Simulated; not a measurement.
# GeHCl3 (SMILES [Cl][GeH]([Cl])[Cl]) at CCSD(T)/cc-pVDZ

What is the energy change on altering one bond length of GeHCl3 at CCSD(T)/cc-pVDZ? 

Program for the calculation: unnamed code.

61 further runs of the same task are left out: 12 that didn't finish, 49 set aside as unsound or not needed. Runs told in other sessions of the task aren't counted.

## (1) The molecule

GeHCl3 has 5 atoms, charge 0, and is taken as a singlet. As SMILES, `[Cl][GeH]([Cl])[Cl]`. The shape is that of a PBE0-D4/def2-TZVP optimisation.

Bond lengths: Cl1–Ge2 2.126 Å, Ge2–Cl3 2.126 Å, Ge2–Cl4 2.126 Å, Ge2–H5 1.525 Å. Angles: Cl1–Ge2–Cl3 108.5°, Cl1–Ge2–Cl4 108.5°, Cl3–Ge2–Cl4 108.5°, Cl1–Ge2–H5 110.4°, Cl3–Ge2–H5 110.5°, Cl4–Ge2–H5 110.5°.

## (2) The energy at CCSD(T)/cc-pVDZ

The input, run.yaml:

```yaml
crystal:
  periodic: [false, false, false]
  atoms:
    - {symbol: Cl, position_ang: [-1.177700, -0.012800, 1.700700]}
    - {symbol: Ge, position_ang: [0.102400, 0.090600, 0.006200]}
    - {symbol: Cl, position_ang: [1.117900, -1.767600, -0.185300]}
    - {symbol: Cl, position_ang: [-1.095100, 0.385600, -1.725800]}
    - {symbol: H, position_ang: [1.102600, 1.230700, 0.163000]}
basis:
  gaussian: {orbitals: cc-pVDZ}
correlation: {method: ccsd_t, frozen_orbitals: {Cl: 5, Ge: 9, H: 0}}
accuracy: high
scf: {omitted_lower_state_checks: [cluster_reference, increment]}
```

The run is started by

```bash
$ dft run run.yaml --threads 1 --pin off --max-ram 3480MiB --events-out events.jsonl --progress --plain --runs-dir runs
```

Standard output:

```text
Warning: RAYON_NUM_THREADS=1 ignored (pool sized by the plan → 1); use --threads N
Functional definition: HF
  name "HF"
  exchange = exact_x
  correlation = 0
these checks for a lower state are left out or cut short: cluster_reference, increment
1925 factors; integrals over basis functions are off by at most 4.6e-9 eV
mean field evaluation 1: about -94001.8100 eV, gradient 2.2e1 eV
mean field evaluation 2: about -94001.8243 eV, gradient 2.2e1 eV
mean field evaluation 4: about -94003.3758 eV, gradient 1.5e0 eV
mean field evaluation 8: about -94003.3904 eV, gradient 6.3e-4 eV
mean field -94003.39038655 eV, -3454.5608789191 hartree, gradient 1.7e-8 eV, S^2 0.000000; 0 other end points of the search recorded, 0 dependent functions left out
24 core orbitals not correlated: weight in the atoms' cores, before any rotation towards them, 1.000 or more for the frozen orbitals, at most 0.000 for the correlated occupied ones
reference -94003.39038655 eV, -3454.5608789191 hartree; 18, 18 occupied and 44, 44 virtual orbitals, 1925 factors
second order -13.81578021 eV of doubles, -0.00000000 eV of singles
cycle   1  -14.60984741 eV  change   -7.9e-1 eV  update   7.5e-2
cycle   2  -14.89682537 eV  change   -2.9e-1 eV  update   2.1e-2
cycle   3  -14.94354483 eV  change   -4.7e-2 eV  update   9.0e-3
cycle   4  -14.94094853 eV  change    2.6e-3 eV  update   1.8e-3
cycle   5  -14.94026887 eV  change    6.8e-4 eV  update   5.8e-4
cycle   6  -14.94004696 eV  change    2.2e-4 eV  update   1.8e-4
cycle   7  -14.94003378 eV  change    1.3e-5 eV  update   5.8e-5
cycle   8  -14.94005149 eV  change   -1.8e-5 eV  update   1.7e-5
cycle   9  -14.94004951 eV  change    2.0e-6 eV  update   5.1e-6
cycle  10  -14.94004829 eV  change    1.2e-6 eV  update   1.5e-6
cycle  11  -14.94004886 eV  change   -5.7e-7 eV  update   4.8e-7
cycle  12  -14.94004893 eV  change   -7.1e-8 eV  update   2.0e-7
cycle  13  -14.94004901 eV  change   -7.7e-8 eV  update   7.5e-8
cycle  14  -14.94004898 eV  change    2.5e-8 eV  update   3.4e-8
cycle  15  -14.94004898 eV  change    5.9e-9 eV  update   2.2e-8
cycle  16  -14.94004872 eV  change    2.6e-7 eV  update   1.1e-7
cycle  17  -14.94004867 eV  change    4.5e-8 eV  update   2.7e-8
cycle  18  -14.94004866 eV  change    1.4e-8 eV  update   8.1e-9
cycle  19  -14.94004865 eV  change    2.4e-9 eV  update   2.7e-9
perturbative correction -0.35318465 eV, -0.0129792966 hartree
Total energy: -94018.68361986 eV, -3455.1228948771 hartree
Checks for a lower state left out: cluster_reference, increment
```

Wall time 31 s (1 thread of Arm Neoverse N1, shared host); peak memory 0.36 GiB.

## (3) The distorted shape at the same level

The input, run.yaml:

```yaml
crystal:
  periodic: [false, false, false]
  atoms:
    - {symbol: Cl, position_ang: [-2.396306, 2.217050, 1.930501]}
    - {symbol: Ge, position_ang: [-1.116206, 2.320450, 0.236001]}
    - {symbol: Cl, position_ang: [1.117900, -1.767600, -0.185300]}
    - {symbol: Cl, position_ang: [-2.313706, 2.615450, -1.495999]}
    - {symbol: H, position_ang: [-0.116006, 3.460550, 0.392801]}
basis:
  gaussian:
    orbitals: cc-pVDZ
scf:
  omitted_lower_state_checks: [cluster_reference, increment]
correlation:
  method: ccsd_t
  frozen_orbitals: {Cl: 5, Ge: 9, H: 0}
accuracy: high
```

The run is started by

```bash
$ dft run run.yaml --threads 1 --pin off --max-ram 3480MiB --events-out events.jsonl --progress --plain --runs-dir runs
```

Standard output:

```text
Warning: RAYON_NUM_THREADS=1 ignored (pool sized by the plan → 1); use --threads N
[... 13 lines left out ...]
24 core orbitals not correlated: weight in the atoms' cores, before any rotation towards them, 1.000 or more for the frozen orbitals, at most 0.000 for the correlated occupied ones
[... 47 lines left out ...]
WARN: these amplitudes may be one of several solutions (largest doubles amplitude 0.73, level shift 3.63 eV)
Total energy: -94015.86529843 eV, -3455.0193234749 hartree
Checks for a lower state left out: cluster_reference, increment
```

Run time: 50 s. Hardware: 1 thread of Arm Neoverse N1, shared host; peak memory 0.35 GiB.

## (4) Summary of results

At CCSD(T)/cc-pVDZ, 24 core orbitals frozen:

```
                                                           quantity           value
                                          first shape: total energy  -3455.12289 Eh
          first shape: correlation energy (24 core orbitals frozen)      -562.0 mEh
                                        first shape: (T) correction      -12.98 mEh
                                         first shape: T1 diagnostic           0.008
                                      distorted shape: total energy  -3455.01932 Eh
      distorted shape: correlation energy (24 core orbitals frozen)      -675.1 mEh
                                    distorted shape: (T) correction      -78.20 mEh
                                     distorted shape: T1 diagnostic           0.079
energy change with the Ge2–Cl3 bond stretched from 2.126 to 4.678 Å        2.818 eV
```

One bond (distorted shape) is far stretched, which a spin-restricted single reference describes badly; perturbation theory on it can break down and give far too much correlation. With the Ge2–Cl3 bond stretched from 2.126 to 4.678 Å the energy rises by 2.82 eV (272 kJ/mol). The first shape isn't relaxed at this level, so the change isn't measured from a minimum. A restricted reference can't describe the breaking bond well at this length. The triples (first shape) make up 2.3 % of the correlation energy. The T1 diagnostic (distorted shape) of 0.079 is above the customary mark for such species, so a single reference may not serve. The restricted solution (distorted shape) is unstable to spin breaking: an unrestricted one lies lower. The triples (distorted shape) make up 11.6 % of the correlation energy.
